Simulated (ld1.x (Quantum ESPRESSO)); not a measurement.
**Pseudopotential generation for Pt: RRKJ, PBE**

Aim: build the potential from the settings below, then test how well it stands in for the atom: other configurations, scattering, ghost states and the plane-wave cutoff that it needs.

The numbers are computed with ld1.x (Quantum ESPRESSO) 7.5 (PBE, scalar-relativistic, spin-unpolarised reference atom).

## Step 1: Starting point

Typed settings, in words:

```
element                        : platinum (Pt, Z = 78)
type                           : norm-conserving RRKJ (Kleinman–Bylander form)
frozen core                    : [Kr] 4d10
valence charge                 : 32
reference configuration        : 4f14 5s2 5p6 5d9 6s1 6p0
partial waves                  : 5p (bound): rc 1.85 bohr; 5d (bound): rc 2.15 bohr; 4f (bound): rc 0.60 bohr; 5s (bound): rc 1.70 bohr
occupied shells without a wave : 6s
local potential                : the s channel
core correction                : a·sin(br)/r model core, default radius (core density twice the valence density)
```

The nodes and maxima of the atom's own shells, from an earlier all-electron run, set the scale for the radii.

All-electron outer shells of the reference configuration (PBE, scalar-relativistic, ld1.x):

```tsv
shell	level (eV)	outermost node (bohr)	outermost maximum (bohr)
4p	-519.93	0.22	0.41
4d	-306.83	0.20	0.42
5s	-101.82	0.49	0.87
4f	-70.08	–	0.38
5p	-56.02	0.53	0.98
5d	-6.14	0.57	1.26
6s	-5.66	1.14	2.38
6p	-0.84	1.36	3.69
```

## Step 2: The generation run

The input, Pt.in:

```
 &input
   title='Pt', zed=78., rel=1, dft='PBE', iswitch=3,
   config='[Xe] 4f14 5d9 6s1 6p0',
   nld=4, rlderiv=2.35, eminld=-9.0, emaxld=5.0, deld=0.04
 /
 &inputp
   pseudotype=2, tm=.false., lloc=0,
   nlcc=.true.,
   file_pseudopw='Pt.UPF', file_wfcaegen='ae.wfc', file_wfcncgen='nc.wfc', file_beta='beta', file_chi='chi'
 /
4
5P  2  1   6.00   0.00  1.85  1.85  0.0
5D  3  2   9.00   0.00  2.15  2.15  0.0
4F  4  3  14.00   0.00  0.60  0.60  0.0
5S  1  0   2.00   0.00  1.70  1.70  0.0
 &test
   configts(1)='4f14 5s2 5p6 5d9 6s1 6p0'
 /
```

On the command line:

```
$ ld1.x < Pt.in > Pt.out
```

The output, Pt.out (without the banner and most projector matrices):

```text
     Program LD1 v.7.5
     --------------------------- All-electron run ----------------------------

     Pt
     scalar relativistic calculation

     atomic number is 78.00
     dft =PBE   lsd =0 sic =0 latt =0  beta=0.20 tr2=1.0E-14
     Exchange-correlation= PBE
                           (   1   4   3   4   0   0   0)
     mesh =1277 r(mesh) =  98.81913 a.u. xmin = -7.00 dx = 0.01250
     1 Ry =  13.60569312 eV, c = 137.03599908

     n l     nl                  e(Ry)          e(Ha)          e(eV)
     1 0     1S 1( 2.00)     -5765.1789     -2882.5894    -78439.2542
     2 0     2S 1( 2.00)     -1012.7710      -506.3855    -13779.4512
     2 1     2P 1( 6.00)      -877.5779      -438.7889    -11940.0552
     3 0     3S 1( 2.00)      -237.8928      -118.9464     -3236.6959
     3 1     3P 1( 6.00)      -198.5305       -99.2653     -2701.1453
     4 0     4S 1( 2.00)       -51.1201       -25.5601      -695.5248
     4 1     4P 1( 6.00)       -38.2145       -19.1072      -519.9347
     3 2     3D 1(10.00)      -155.8883       -77.9441     -2120.9682
     5 0     5S 1( 2.00)        -7.4835        -3.7418      -101.8186
     5 1     5P 1( 6.00)        -4.1173        -2.0586       -56.0182
     4 2     4D 1(10.00)       -22.5518       -11.2759      -306.8335
     4 3     4F 1(14.00)        -5.1506        -2.5753       -70.0775
     5 2     5D 1( 9.00)        -0.4514        -0.2257        -6.1410
     6 0     6S 1( 1.00)        -0.4159        -0.2080        -5.6590
     6 1     6P 1( 0.00)        -0.0618        -0.0309        -0.8404

     final scf error:  8.4E-15 reached in  33 iterations

     Etot =  -36827.040744 Ry,  -18413.520372 Ha, -501057.414987 eV

     Ekin =   41083.472486 Ry,   20541.736243 Ha,  558969.119073 eV
     Encl =  -91527.342179 Ry,  -45763.671089 Ha,-1245292.930048 eV
     Eh   =   14325.193858 Ry,    7162.596929 Ha,  194904.191556 eV
     Exc  =    -708.364909 Ry,    -354.182454 Ha,   -9637.795568 eV

     normalization and overlap integrals

     s(1S/1S) =  1.000000  <r> =   0.0171  <r2> =    0.0004  r(max) =   0.0106
     s(2S/2S) =  1.000000  <r> =   0.0723  <r2> =    0.0062  r(max) =   0.0612
     s(2P/2P) =  1.000000  <r> =   0.0652  <r2> =    0.0052  r(max) =   0.0507
     s(3S/3S) =  1.000000  <r> =   0.1871  <r2> =    0.0400  r(max) =   0.1726
     s(3P/3P) =  1.000000  <r> =   0.1882  <r2> =    0.0411  r(max) =   0.1726
     s(4S/4S) =  1.000000  <r> =   0.4150  <r2> =    0.1944  r(max) =   0.3890
     s(4P/4P) =  1.000000  <r> =   0.4419  <r2> =    0.2219  r(max) =   0.4089
     s(3D/3D) =  1.000000  <r> =   0.1704  <r2> =    0.0340  r(max) =   0.1396
     s(5S/5S) =  1.000000  <r> =   0.9525  <r2> =    1.0184  r(max) =   0.8657
     s(5P/5P) =  1.000000  <r> =   1.1047  <r2> =    1.3824  r(max) =   0.9810
     s(4D/4D) =  1.000000  <r> =   0.4682  <r2> =    0.2534  r(max) =   0.4193
     s(4F/4F) =  1.000000  <r> =   0.5162  <r2> =    0.3247  r(max) =   0.3842
     s(5D/5D) =  1.000000  <r> =   1.6991  <r2> =    3.5189  r(max) =   1.2596
     s(6S/6S) =  1.000000  <r> =   2.9330  <r2> =    9.9362  r(max) =   2.3828
     s(6P/6P) =  1.000000  <r> =   5.0579  <r2> =   31.0052  r(max) =   3.6906

     ------------------------ End of All-electron run ------------------------

     --------------------- Generating NC pseudopotential ---------------------

      Generating local pot.: lloc=0, matching radius rcloc =   1.7000

      Computing core charge for nlcc:

       r > 0.28 : true rho core
       r < 0.28 : rho core = a sin(br)/r    a= 211.80  b=   7.87

      Integrated core pseudo-charge :  25.73

      Wfc   5P  rcut= 1.856  Estimated cut-off energy=       54.01 Ry
      This function has    0 nodes for 0 < r <    1.856

      Wfc   5D  rcut= 2.156  Estimated cut-off energy=       50.65 Ry
      This function has    0 nodes for 0 < r <    2.156

      Wfc   4F  rcut= 0.602  Estimated cut-off energy=      814.62 Ry
      This function has    0 nodes for 0 < r <    0.602

       Warning: n=2, l=0 expected 1 nodes, found 2
       Setting wfc to zero for this iteration
       (This warning will only be printed once per wavefunction)

     ------------------- End of pseudopotential generation -------------------

     [... the all-electron block is printed once more ...]


     Computing logarithmic derivative in   2.33862
     Message from routine compute phi:
     negative determinant

      ld=  -1.112293 f2ae -3.414935 faenor  0.647048

       Warning: n=4, l=3 expected 0 nodes, found 1
       Setting wfc to zero for this iteration
       (This warning will only be printed once per wavefunction)

       Warning: n=2, l=1 expected 0 nodes, found 1
       Setting wfc to zero for this iteration
       (This warning will only be printed once per wavefunction)

     Computing logarithmic derivative in   2.33862
     Computing the partial wave expansion
       no projector for channel:   0
     R is outside the sphere for l=    1 j= 0.00
     R is outside the sphere for l=    2 j= 0.00
     R is outside the sphere for l=    3 j= 0.00

     ---------------------- Testing the pseudopotential ----------------------

     Pt
     scalar relativistic calculation

     atomic number is 78.00   valence charge is 32.00
     dft =PBE   lsd =0 sic =0 latt =0  beta=0.20 tr2=1.0E-14
     mesh =1277 r(mesh) =  98.81913 xmin = -7.00 dx = 0.01250

     n l     nl             e AE (Ry)        e PS (Ry)    De AE-PS (Ry)
     4 3     4F   1(14.00)       -5.15060       -5.72599        0.57539  !
     1 0     5S   1( 2.00)       -7.48353       -7.98038        0.49685  !
     2 1     5P   1( 6.00)       -4.11726       -4.58984        0.47258  !
     3 2     5D   1( 9.00)       -0.45135       -0.86611        0.41475  !
     2 0     6S   1( 1.00)       -0.41593       -0.13398       -0.28194  !
     3 1     6P   1( 0.00)       -0.06177       -0.02378       -0.03799  !

     eps = 8.0E-15  iter = 41

     Etot =  -36827.040744 Ry,  -18413.520372 Ha, -501057.414987 eV
     Etotps = -1201.368582 Ry,    -600.684291 Ha,  -16345.452248 eV

     Ekin =    1218.813105 Ry,     609.406553 Ha,   16582.797087 eV
     Encl =   -2091.244744 Ry,   -1045.622372 Ha,  -28452.834235 eV
     Ehrt =     963.629215 Ry,     481.814607 Ha,   13110.843378 eV
     Ecxc =    -225.547417 Ry,    -112.773709 Ha,   -3068.728943 eV
     (Ecc =    -119.374814 Ry,     -59.687407 Ha,   -1624.177085 eV)
     Epseu=   -1067.018740 Ry,    -533.509370 Ha,  -14517.529536 eV

     ---------------------- End of pseudopotential test ----------------------
```

It took 2.1 s on 1 thread of Neoverse-V2, shared host. (Generation and the later configuration tests together.)

Partial waves on a coarse radial grid (AE all-electron, PS pseudo):

```
r (bohr)   4f AE   4f PS    5s AE   5s PS
   0.108  0.2768  0.0720   0.3284  0.1921
   0.215  0.9792  0.6747  -0.0478  0.3775
   0.322  1.3753  1.4486  -0.6768  0.5534
   0.430  1.4068  1.5238  -0.3555  0.7159
   0.538  1.2508  1.2590   0.3048  0.8574
   0.645  1.0405  1.0405   0.8392  0.9691
   0.752  0.8348  0.8348   1.1364  1.0439
   0.860  0.6545  0.6545   1.2285  1.0732
   0.968  0.5064  0.5064   1.1823  1.0515
   1.075  0.3896  0.3896   1.0623  0.9816
   1.182  0.2982  0.2982   0.9124  0.8744
   1.290  0.2270  0.2270   0.7581  0.7451
   1.398  0.1726  0.1726   0.6158  0.6130
   1.505  0.1315  0.1315   0.4930  0.4927
   1.612  0.1002  0.1002   0.3898  0.3898
   1.720  0.0763  0.0763   0.3045  0.3045
   1.828  0.0581  0.0581   0.2362  0.2362
   1.935  0.0444  0.0444   0.1825  0.1825
   2.042  0.0340  0.0340   0.1404  0.1404
   2.150  0.0260  0.0260   0.1073  0.1073
   2.258  0.0199  0.0199   0.0818  0.0818
   2.365  0.0153  0.0153   0.0623  0.0623
   2.472  0.0117  0.0117   0.0473  0.0473
   2.580  0.0090  0.0090   0.0358  0.0358
   2.688  0.0069  0.0069   0.0271  0.0271
   2.795  0.0054  0.0054   0.0205  0.0205
```

(Continued in part 2 of 2.)
